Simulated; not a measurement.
# EuTe2 (I4/mcm): magnetic orders compared, part 2 of 4

Which of a few magnetic orders of EuTe2 (I4/mcm) is lowest at one geometry?

DFT PBE, scalar-relativistic, plane waves, PAW. Earlier steps stand in the parts before.

### 3 Ferromagnetic, larger cell

The input, input.yaml:

```yaml
crystal:
  lattice:
    - [6.9546665108, 0.0, 0.0]
    - [0.0, 6.9546665108, 0.0]
    - [0.0, 0.0, 8.1490239656]
  atoms:
    - { symbol: Eu, position: [0.0, 0.0, 0.75], spin: 6.0 }
    - { symbol: Eu, position: [0.0, 0.0, 0.25], spin: 6.0 }
    - { symbol: Te, position: [0.1463891018, 0.3536108982, 0.0] }
    - { symbol: Te, position: [0.3536108982, 0.1463891018, 0.5] }
    - { symbol: Te, position: [0.6463891018, 0.1463891018, 0.0] }
    - { symbol: Te, position: [-0.1463891018, 0.3536108982, 0.5] }
    - { symbol: Eu, position: [0.5, 0.5, 1.25], spin: 6.0 }
    - { symbol: Eu, position: [0.5, 0.5, 0.75], spin: 6.0 }
    - { symbol: Te, position: [0.6463891018, 0.8536108982, 0.5] }
    - { symbol: Te, position: [0.8536108982, 0.6463891018, 1.0] }
    - { symbol: Te, position: [1.1463891018, 0.6463891018, 0.5] }
    - { symbol: Te, position: [0.3536108982, 0.8536108982, 1.0] }
basis:
  ecutwfc: 420
  ecutrho_ratio: 4
kpoints:
  mp_grid: { grid: [6, 6, 4] }
hamiltonian:
  xc: pbe
scf:
  occupations: { method: gaussian, width: 0.05 }
  lower_state_search: "off"
output:
  forces: true
  stress: true
  eigenvalues: true
  populations: true
magnetization:
  spin_polarized: true
```

Run with:

```sh
$ dft run input.yaml --threads 4 --pin off --max-ram 10240MiB --backend cpu --events-out ev --progress --plain --runs-dir out
```

The program printed:

```text
Warning: RAYON_NUM_THREADS=4 ignored (pool sized by the plan → 4); use --threads N
Eu: projections on atomic orbitals take those of the free atom [Kr 4d10] 4f7 5s2 5p6 5d0 6s2, of charge +0.00 (hamiltonian.pseudopotentials.projection_atoms); the dataset's partial waves leave at most 1.0e-3 of an orbital's norm unspanned inside its sphere
Engine: dft, aarch64-unknown-linux-gnu
Pseudopotentials: kind: paw
Pseudopotential: Eu, paw, valence charge 17, recommended cutoff 420 eV (normal), Eu.paw
Pseudopotential: Te, paw, valence charge 16, recommended cutoff 420 eV (normal), Te.paw
Functional definition: PBE
  parameter kappa = 0.804
  parameter beta = 0.06672455060314922
  exchange = pbe_x(kappa = kappa, mu = beta*pi^2/3)
  correlation = pbe_c(beta = beta)
Crystal: 12 atoms, lattice volume = 394.147 Å³
Basis set: ecut = 420 eV, 7687 PW (Γ), exchange–correlation on 96×96×120 points (8 copies of the dense FFT grid, shifted against one another)
Bands: 132, of which v1, the nominal top of the filled ones, is band 98 counted from 1 (97 counted from 0)
Symmetry: 32 space group operations
Space group: I4/mcm (ITA 140), of the structure as read, at distance tolerance 7.3e-5 Å
Magnetic group: BNS 140.541 (UNI 1201), of the structure as read, at distance tolerance 7.3e-5 Å
k-points: 30 of 144
Non-local potential: Eu, projectors of the file, l = 0: 3, l = 1: 2, l = 2: 2, l = 3: 3
Non-local potential: Te, projectors of the file, l = 0: 2, l = 1: 2, l = 2: 2, l = 3: 2
PAW form: soft (Blöchl's): semilocal exchange-correlation on the pseudo side does not see the compensation charge
PAW one-centre angular grid: Eu, 590 points (default); XC on 64 Gauss nodes
PAW one-centre angular grid: Te, 590 points (default); XC on 64 Gauss nodes
Initial density: superposition of atomic densities (chi_scale 0.1, normalization cell)
Starting moments: Σ|m| = 24 μB on 4 of 12 sites
Initial wavefunctions: pseudopotential atomic-orbital guess
Functional: x = pbe(κ = 0.804, μ = 0.2195149727645171), c = pbe(β = 0.06672455060314922)
SCF iter   1: F=—  HF=-90911.846662 eV  |F-HF|=—  |Δ(HF+E_count)|=         —  Δρ=2.26e-1 (↑2.26e-1 ↓1.68e-1)  dr2=1.75e1  dr2_m=1.40e2  M=28.003 μB ∫|m|=29.323 μB  β_m=1.00  ethr=3.10e-3  ⟨swp⟩=6.1  Hψ=29153  notcnv=0  defer=23
preconditioner: auto → Resta (q_TF=auto, 2.428 Å⁻¹)  ε∞=9.8  [insulator: Δε(μ)=0.082 eV  Ē_g=5.793 eV  σ=0.050 eV  W_gap=0.59  n_scr=90 (ndim 8)  ℏωp=17.1 eV  f_vac=0.000  D(μ)=0.83/eV (n_scr^D=0)  ε∞_Penn≈9.8]
spin=Collinear: Resta preconditioning applied to the charge; magnetization (m = ρ↑ − ρ↓) channel mixes plain (no charge-response kernel on spin).
SCF iter   2: F=—  HF=-90879.140813 eV  |F-HF|=—  |Δ(HF+E_count)|=    3.27e1  Δρ=3.25e-2 (↑3.25e-2 ↓2.16e-2)  dr2=2.34e0  dr2_m=2.34e0  M=28.000 μB ∫|m|=28.789 μB  β_m=1.00  ethr=3.10e-3  ⟨swp⟩=3.6  Hψ=20156  notcnv=0  defer=1005
SCF iter   3: F=—  HF=-90894.942267 eV  |F-HF|=—  |Δ(HF+E_count)|=    1.58e1  Δρ=8.02e-3 (↑8.02e-3 ↓6.07e-3)  dr2=8.70e-1  dr2_m=3.39e-2  M=27.982 μB ∫|m|=28.510 μB  β_m=1.00  ethr=1.19e-3  ⟨swp⟩=4.5  Hψ=18111  notcnv=0  defer=1011
SCF iter   4: F=—  HF=-90903.834374 eV  |F-HF|=—  |Δ(HF+E_count)|=    8.89e0  Δρ=3.19e-2 (↑3.19e-2 ↓3.19e-3)  dr2=3.96e0  dr2_m=9.97e-1  M=26.881 μB ∫|m|=27.303 μB  β_m=0.30  ethr=4.44e-4  ⟨swp⟩=5.5  Hψ=20110  notcnv=0  defer=1019
SCF iter   5: F=—  HF=-90913.680666 eV  |F-HF|=—  |Δ(HF+E_count)|=    9.85e0  Δρ=2.15e-2 (↑2.15e-2 ↓5.35e-3)  dr2=2.71e0  dr2_m=2.68e-1  M=28.000 μB ∫|m|=28.637 μB  β_m=1.00  ethr=4.44e-4  ⟨swp⟩=5.2  Hψ=19169  notcnv=0  defer=1029
SCF iter   6: F=—  HF=-90916.603126 eV  |F-HF|=—  |Δ(HF+E_count)|=    2.92e0  Δρ=1.22e-2 (↑1.22e-2 ↓3.45e-3)  dr2=8.46e-1  dr2_m=9.52e-2  M=27.990 μB ∫|m|=28.453 μB  β_m=1.00  ethr=4.44e-4  ⟨swp⟩=4.8  Hψ=20765  notcnv=0  defer=1006
SCF iter   7: F=—  HF=-90918.278103 eV  |F-HF|=—  |Δ(HF+E_count)|=    1.67e0  Δρ=1.18e-2 (↑1.18e-2 ↓2.59e-3)  dr2=7.59e-1  dr2_m=9.26e-2  M=27.995 μB ∫|m|=28.452 μB  β_m=1.00  ethr=4.31e-4  ⟨swp⟩=3.1  Hψ=12058  notcnv=0  defer=1002
SCF iter   8: F=—  HF=-90918.789496 eV  |F-HF|=—  |Δ(HF+E_count)|=   5.11e-1  Δρ=9.17e-3 (↑9.17e-3 ↓9.00e-4)  dr2=2.87e-1  dr2_m=8.81e-2  M=27.652 μB ∫|m|=27.989 μB  β_m=0.30  ethr=3.87e-4  ⟨swp⟩=4.7  Hψ=16522  notcnv=0  defer=1020
SCF iter   9: F=—  HF=-90918.982379 eV  |F-HF|=—  |Δ(HF+E_count)|=   1.93e-1  Δρ=4.05e-3 (↑4.05e-3 ↓8.44e-4)  dr2=8.11e-2  dr2_m=1.39e-2  M=27.931 μB ∫|m|=28.322 μB  β_m=1.00  ethr=1.46e-4  ⟨swp⟩=4.3  Hψ=14046  notcnv=0  defer=1017
SCF iter  10: F=—  HF=-90919.092179 eV  |F-HF|=—  |Δ(HF+E_count)|=   1.10e-1  Δρ=5.06e-4 (↑5.06e-4 ↓4.97e-4)  dr2=2.53e-3  dr2_m=4.79e-4  M=27.892 μB ∫|m|=28.269 μB  β_m=1.00  ethr=4.14e-5  ⟨swp⟩=2.9  Hψ=10848  notcnv=0  defer=1009
SCF iter  11: F=—  HF=-90919.147756 eV  |F-HF|=—  |Δ(HF+E_count)|=   5.56e-2  Δρ=2.33e-4 (↑2.33e-4 ↓2.02e-4)  dr2=6.81e-4  dr2_m=5.31e-5  M=27.899 μB ∫|m|=28.278 μB  β_m=0.30  ethr=1.29e-6  ⟨swp⟩=2.7  Hψ=13900  notcnv=0  defer=1008
Mixer restart at iter 11: flushing history
spin-set hold released at iteration 11 (site moments contracting): the magnetisation degrees of freedom join the quasi-Newton model from the next iteration; the mixer history was flushed
SCF iter  12: F=—  HF=-90919.172045 eV  |F-HF|=—  |Δ(HF+E_count)|=   2.43e-2  Δρ=6.32e-4 (↑6.32e-4 ↓2.01e-4)  dr2=6.59e-4  dr2_m=6.13e-4  M=27.887 μB ∫|m|=28.261 μB  β_m=0.52  ethr=3.47e-7  ⟨swp⟩=2.8  Hψ=13984  notcnv=0  defer=1008
SCF iter  13: F=—  HF=-90919.199197 eV  |F-HF|=—  |Δ(HF+E_count)|=   2.72e-2  Δρ=2.72e-3 (↑2.72e-3 ↓2.32e-4)  dr2=3.38e-2  dr2_m=5.98e-3  M=27.943 μB ∫|m|=28.335 μB  β_m=0.30  ethr=3.36e-7  ⟨swp⟩=3.4  Hψ=16861  notcnv=0  defer=1008  recentre
SCF iter  14: F=—  HF=-90919.195525 eV  |F-HF|=—  |Δ(HF+E_count)|=   3.67e-3  Δρ=4.71e-4 (↑4.71e-4 ↓1.47e-4)  dr2=4.24e-4  dr2_m=3.39e-4  M=27.891 μB ∫|m|=28.265 μB  β_m=0.57  ethr=3.36e-7  ⟨swp⟩=3.6  Hψ=15215  notcnv=0  defer=1008
SCF iter  15: F=—  HF=-90919.196814 eV  |F-HF|=—  |Δ(HF+E_count)|=   1.29e-3  Δρ=2.55e-4 (↑2.55e-4 ↓4.87e-5)  dr2=1.83e-4  dr2_m=8.08e-5  M=27.895 μB ∫|m|=28.270 μB  β_m=0.79  ethr=2.16e-7  ⟨swp⟩=2.0  Hψ=11085  notcnv=0  defer=1014
SCF iter  16: F=—  HF=-90919.196799 eV  |F-HF|=—  |Δ(HF+E_count)|=   1.58e-5  Δρ=2.58e-5 (↑2.58e-5 ↓4.65e-6)  dr2=3.31e-6  dr2_m=5.77e-7  M=27.900 μB ∫|m|=28.276 μB  β_m=0.89  ethr=9.35e-8  ⟨swp⟩=2.0  Hψ=7773  notcnv=0  defer=1014
SCF iter  17: F=—  HF=-90919.196967 eV  |F-HF|=—  |Δ(HF+E_count)|=   1.68e-4  Δρ=1.24e-5 (↑1.24e-5 ↓2.63e-6)  dr2=9.35e-7  dr2_m=1.12e-7  M=27.900 μB ∫|m|=28.276 μB  β_m=0.95  ethr=1.69e-9  ⟨swp⟩=1.9  Hψ=10149  notcnv=0  defer=1014
SCF iter  18: F=-90919.196967 eV  HF=-90919.196967 eV  |F-HF|=2.81e-9  |Δ(HF+E_count)|=   2.87e-8  Δρ=2.33e-6 (↑2.33e-6 ↓6.46e-7)  dr2=2.51e-8  dr2_m=4.88e-9  M=27.899 μB ∫|m|=28.276 μB  ethr=5.10e-11  ⟨swp⟩=13.1  Hψ=46257  notcnv=0
SCF 1 converged in 18 iterations: F = -90919.196967 eV  dr2 = 2.51e-8
SCF converged after 18 iterations
Magnetization: 27.8995 μB (111.9497 up, 84.0503 down)
Absolute magnetization: 28.2857 μB (∫|ρ↑−ρ↓|, with the PAW one-centre terms)
Spin contamination: 0.0966 ħ² per cell (⟨S²⟩ above its minimum at these occupations)
Per-site moments (μB) at R_I (Å): [(6.802972334986495, 1.382632324250346), (6.802972334986495, 1.382632324250346), (-0.0056103680627021405, 1.1878292133673072), (-0.005610368062702102, 1.1878292133673072), (-0.005610368062701759, 1.1878292133673072), (-0.0056103680627022185, 1.1878292133673074), (6.802972334986493, 1.3826323242503458), (6.8029723349864915, 1.3826323242503455), (-0.005610368062702298, 1.1878292133673072), (-0.005610368062702195, 1.1878292133673072), (-0.0056103680627020295, 1.1878292133673074), (-0.0056103680627018196, 1.1878292133673072)]
Free energy (F): -90919.196967 eV
Harris-Foulkes:  -90919.196967 eV  (|F-HF|=2.81e-9)
Internal energy: -90919.191679 eV  (E = F + TS)
E sigma→0 (E₀):  -90919.194323 eV
Entropy (-TS):   -0.005287 eV (-0.441 meV/atom)
Fermi energy:    10.355218 eV
--- Per-component energies (eV) ---
  E_band       = -2025.335637
  E_kinetic    = 2855.767698
  E_local      = -17623.051491  (includes V_loc(G=0)·N_el)
  E_nonlocal   = -594.144718
  E_hartree    = 9457.123531
  E_xc         = -1708.808069
  E_vxc        = -1652.002793  (∫ρ·V_xc dr)
  E_paw        = -62848.912317  (= ΣΔE_a)
  E_vpaw       = -3926.158981  (= ΣTr[D̂ρ^β])
  E_aug_tail   = -0.001448  (compensation charges beyond the density's cutoff)
  E_ewald      = -20457.164865
  E_smearing   = -0.005287  (= −TS)
  E_closure    = 0.000000  (closes the sum)
  Σ components = -90919.196967   (vs F -90919.196967, Δ=0.00e0)
--- Forces (eV/Å), atoms counted from 1 ---
  atom   1  Eu     0.00000000    -0.00000000     0.00000000
  atom   2  Eu    -0.00000000    -0.00000000     0.00000000
  atom   3  Te    -0.00387680     0.00387680     0.00000000
  atom   4  Te     0.00387680    -0.00387680     0.00000000
  atom   5  Te    -0.00387680    -0.00387680     0.00000000
  atom   6  Te     0.00387680     0.00387680     0.00000000
  atom   7  Eu     0.00000000    -0.00000000     0.00000000
  atom   8  Eu    -0.00000000    -0.00000000     0.00000000
  atom   9  Te    -0.00387680     0.00387680     0.00000000
  atom  10  Te     0.00387680    -0.00387680     0.00000000
  atom  11  Te    -0.00387680    -0.00387680     0.00000000
  atom  12  Te     0.00387680     0.00387680     0.00000000
  max |Σ_I F_I| component: 1.21e-17 eV/Å
--- Stress (GPa, compression-positive) ---
        0.000183      -0.000000       0.000000
        0.000000       0.000183       0.000000
        0.000000       0.000000       0.007686
  P = ⅓ Tr σ = 0.0027 GPa (0.027 kbar)
--- Band table (eV; the first three rows and the last of 60) ---
  k-point 0 ↑: bands = ["-31.0923", "-31.0914", "-31.0857", "-31.0853", "-26.9124", "-26.9122", "-26.9099", "-26.9098", "-26.8269", "-26.8269", "-26.8268", "-26.8268", "-26.8159", "-26.8159", "-26.8159", "-26.8159", "-26.8014", "-26.8014", "-26.7971", "-26.7970", "-26.7970", "-26.7968", "-26.7956", "-26.7952", "-26.7690", "-26.7690", "-26.7687", "-26.7687", "-26.6185", "-26.6185", "-26.6183", "-26.6183", "-26.6166", "-26.6161", "-26.6151", "-26.6148", "-26.6111", "-26.6105", "-26.6079", "-26.6078", "-26.6064", "-26.6064", "-26.6061", "-26.6061", "-10.0150", "-9.9881", "-9.9008", "-9.9008", "-9.8650", "-9.8650", "-9.8630", "-9.8630", "-9.8383", "-9.8383", "-9.8169", "-9.8085", "-2.4651", "-1.9484", "-1.3215", "-1.1352", "-0.1295", "-0.1295", "-0.1288", "-0.1288", "5.3205", "5.3716", "5.6902", "5.7841", "6.4710", "6.4710", "6.5133", "6.6482", "6.6482", "6.9773", "7.1317", "7.2213", "7.9371", "8.0310", "8.0310", "8.2292", "8.7843", "8.7843", "9.3427", "9.5220", "9.9641", "9.9641", "9.9646", "9.9646", "9.9805", "9.9805", "9.9876", "9.9957", "10.0189", "10.0192", "10.0227", "10.0358", "10.0358", "10.0378", "10.0447", "10.0447", "10.0490", "10.0490", "10.0524", "10.0573", "10.0573", "10.0674", "10.0807", "10.0807", "10.1207", "10.1285", "10.1853", "10.6568", "10.6605", "11.6447", "11.6447", "11.9169", "11.9169", "12.2865", "12.4974", "12.4986", "12.6182", "12.9412", "12.9412", "13.0003", "13.0861", "13.5392", "13.5392", "13.5727", "13.6512", "13.7852", "13.9439", "13.9439"]
  k-point 1 ↑: bands = ["-31.0913", "-31.0905", "-31.0867", "-31.0862", "-26.9123", "-26.9122", "-26.9099", "-26.9098", "-26.8269", "-26.8269", "-26.8268", "-26.8268", "-26.8159", "-26.8159", "-26.8159", "-26.8159", "-26.8014", "-26.8014", "-26.7970", "-26.7970", "-26.7970", "-26.7968", "-26.7956", "-26.7953", "-26.7690", "-26.7690", "-26.7688", "-26.7688", "-26.6185", "-26.6185", "-26.6184", "-26.6184", "-26.6165", "-26.6161", "-26.6151", "-26.6149", "-26.6110", "-26.6106", "-26.6079", "-26.6078", "-26.6064", "-26.6064", "-26.6062", "-26.6062", "-9.9868", "-9.9624", "-9.8953", "-9.8953", "-9.8686", "-9.8686", "-9.8610", "-9.8610", "-9.8467", "-9.8422", "-9.8422", "-9.8354", "-2.3953", "-2.0310", "-1.2951", "-1.1634", "-0.1292", "-0.1292", "-0.1286", "-0.1286", "5.3807", "5.6140", "5.6685", "5.8664", "6.4992", "6.4992", "6.5855", "6.6243", "6.6243", "6.8716", "7.1275", "7.2108", "7.5918", "7.9393", "8.1275", "8.1275", "8.6549", "8.6549", "9.3758", "9.5026", "9.9721", "9.9721", "9.9758", "9.9758", "9.9880", "9.9880", "9.9924", "9.9996", "10.0162", "10.0189", "10.0287", "10.0287", "10.0310", "10.0348", "10.0405", "10.0405", "10.0421", "10.0456", "10.0456", "10.0514", "10.0570", "10.0570", "10.0679", "10.0704", "10.0704", "10.1292", "10.1889", "10.5523", "11.2726", "11.6195", "11.6195", "11.7304", "11.7720", "11.7720", "12.6736", "12.8102", "12.8201", "13.0377", "13.0594", "13.0594", "13.3309", "13.3309", "13.3541", "13.5021", "13.5821", "13.7178", "14.0664", "14.4270"]
  k-point 2 ↑: bands = ["-31.0890", "-31.0890", "-31.0884", "-31.0884", "-26.9123", "-26.9123", "-26.9098", "-26.9098", "-26.8269", "-26.8269", "-26.8269", "-26.8269", "-26.8159", "-26.8159", "-26.8159", "-26.8159", "-26.8014", "-26.8014", "-26.7970", "-26.7970", "-26.7969", "-26.7969", "-26.7954", "-26.7954", "-26.7689", "-26.7689", "-26.7689", "-26.7689", "-26.6184", "-26.6184", "-26.6184", "-26.6184", "-26.6163", "-26.6163", "-26.6150", "-26.6150", "-26.6108", "-26.6108", "-26.6079", "-26.6079", "-26.6063", "-26.6063", "-26.6063", "-26.6063", "-9.9176", "-9.9176", "-9.8995", "-9.8995", "-9.8820", "-9.8820", "-9.8820", "-9.8820", "-9.8516", "-9.8516", "-9.8516", "-9.8516", "-2.2195", "-2.2195", "-1.2301", "-1.2301", "-0.1286", "-0.1286", "-0.1286", "-0.1286", "5.4762", "5.4762", "6.3299", "6.3299", "6.3679", "6.3679", "6.5640", "6.5640", "6.5640", "6.5640", "6.9545", "6.9545", "7.6832", "7.6832", "8.3756", "8.3756", "8.3756", "8.3756", "9.4463", "9.4463", "9.9842", "9.9842", "9.9842", "9.9842", "10.0095", "10.0095", "10.0095", "10.0095", "10.0126", "10.0126", "10.0187", "10.0187", "10.0201", "10.0201", "10.0278", "10.0278", "10.0378", "10.0378", "10.0378", "10.0378", "10.0581", "10.0581", "10.0581", "10.0581", "10.0824", "10.0824", "10.3476", "10.3476", "11.6218", "11.6218", "11.6218", "11.6218", "11.8930", "11.8930", "12.2868", "12.2868", "13.0285", "13.0285", "13.1859", "13.1859", "13.1859", "13.1859", "13.2240", "13.2240", "14.0280", "14.0280", "14.6117", "14.6117"]
  k-point 29 ↓: bands = ["-28.0208", "-28.0208", "-28.0208", "-28.0208", "-26.9061", "-26.9061", "-26.9061", "-26.9061", "-26.8259", "-26.8259", "-26.8259", "-26.8259", "-26.8104", "-26.8104", "-26.8104", "-26.8104", "-26.7976", "-26.7976", "-26.7976", "-26.7976", "-26.7938", "-26.7938", "-26.7938", "-26.7938", "-26.7663", "-26.7663", "-26.7663", "-26.7663", "-26.6245", "-26.6245", "-26.6245", "-26.6245", "-26.6227", "-26.6227", "-26.6227", "-26.6227", "-26.6163", "-26.6163", "-26.6163", "-26.6163", "-26.6132", "-26.6132", "-26.6132", "-26.6132", "-7.6412", "-7.6412", "-7.6412", "-7.6412", "-7.6316", "-7.6316", "-7.6316", "-7.6316", "-7.5642", "-7.5642", "-7.5642", "-7.5642", "-1.6796", "-1.6796", "-1.6796", "-1.6796", "-0.1994", "-0.1994", "-0.1994", "-0.1994", "6.4258", "6.4258", "6.4258", "6.4258", "6.6716", "6.6716", "6.6716", "6.6716", "7.3839", "7.3839", "7.3839", "7.3839", "8.1032", "8.1032", "8.1032", "8.1032", "8.2932", "8.2932", "8.2932", "8.2932", "10.9190", "10.9190", "10.9190", "10.9190", "12.9221", "12.9221", "12.9221", "12.9221", "12.9750", "12.9750", "12.9750", "12.9750", "13.9347", "13.9347", "13.9347", "13.9347", "14.5686", "14.5686", "14.5686", "14.5686", "14.5719", "14.5719", "14.5719", "14.5719", "14.6574", "14.6574", "14.6574", "14.6574", "14.7021", "14.7021", "14.7021", "14.7021", "14.7273", "14.7273", "14.7273", "14.7273", "14.8827", "14.8827", "14.8827", "14.8827", "14.9173", "14.9173", "14.9173", "14.9173", "15.0907", "15.0907", "15.0907", "15.0907"]
--- Löwdin populations: 12 sites ---
  site symbol       q [e]    m [muB]
     0     Eu     16.9777     6.9834
     1     Eu     16.9777     6.9834
     2     Te     15.9693    -0.0114
     3     Te     15.9693    -0.0114
     4     Te     15.9693    -0.0114
     5     Te     15.9693    -0.0114
     6     Eu     16.9777     6.9834
     7     Eu     16.9777     6.9834
     8     Te     15.9693    -0.0114
     9     Te     15.9693    -0.0114
    10     Te     15.9693    -0.0114
    11     Te     15.9693    -0.0114
  spilling = 0.001710 (of n_electrons = 196.000000)
```

It took 2 min on 4 threads of Arm Neoverse V1, shared host; peak memory 2.8 GiB.

In short: volume 32.846 Å³/atom, pressure 0.00 GPa, metallic, spin moments in the atoms' spheres Eu 6.80 μB.

(Continued in part 3 of 4.)
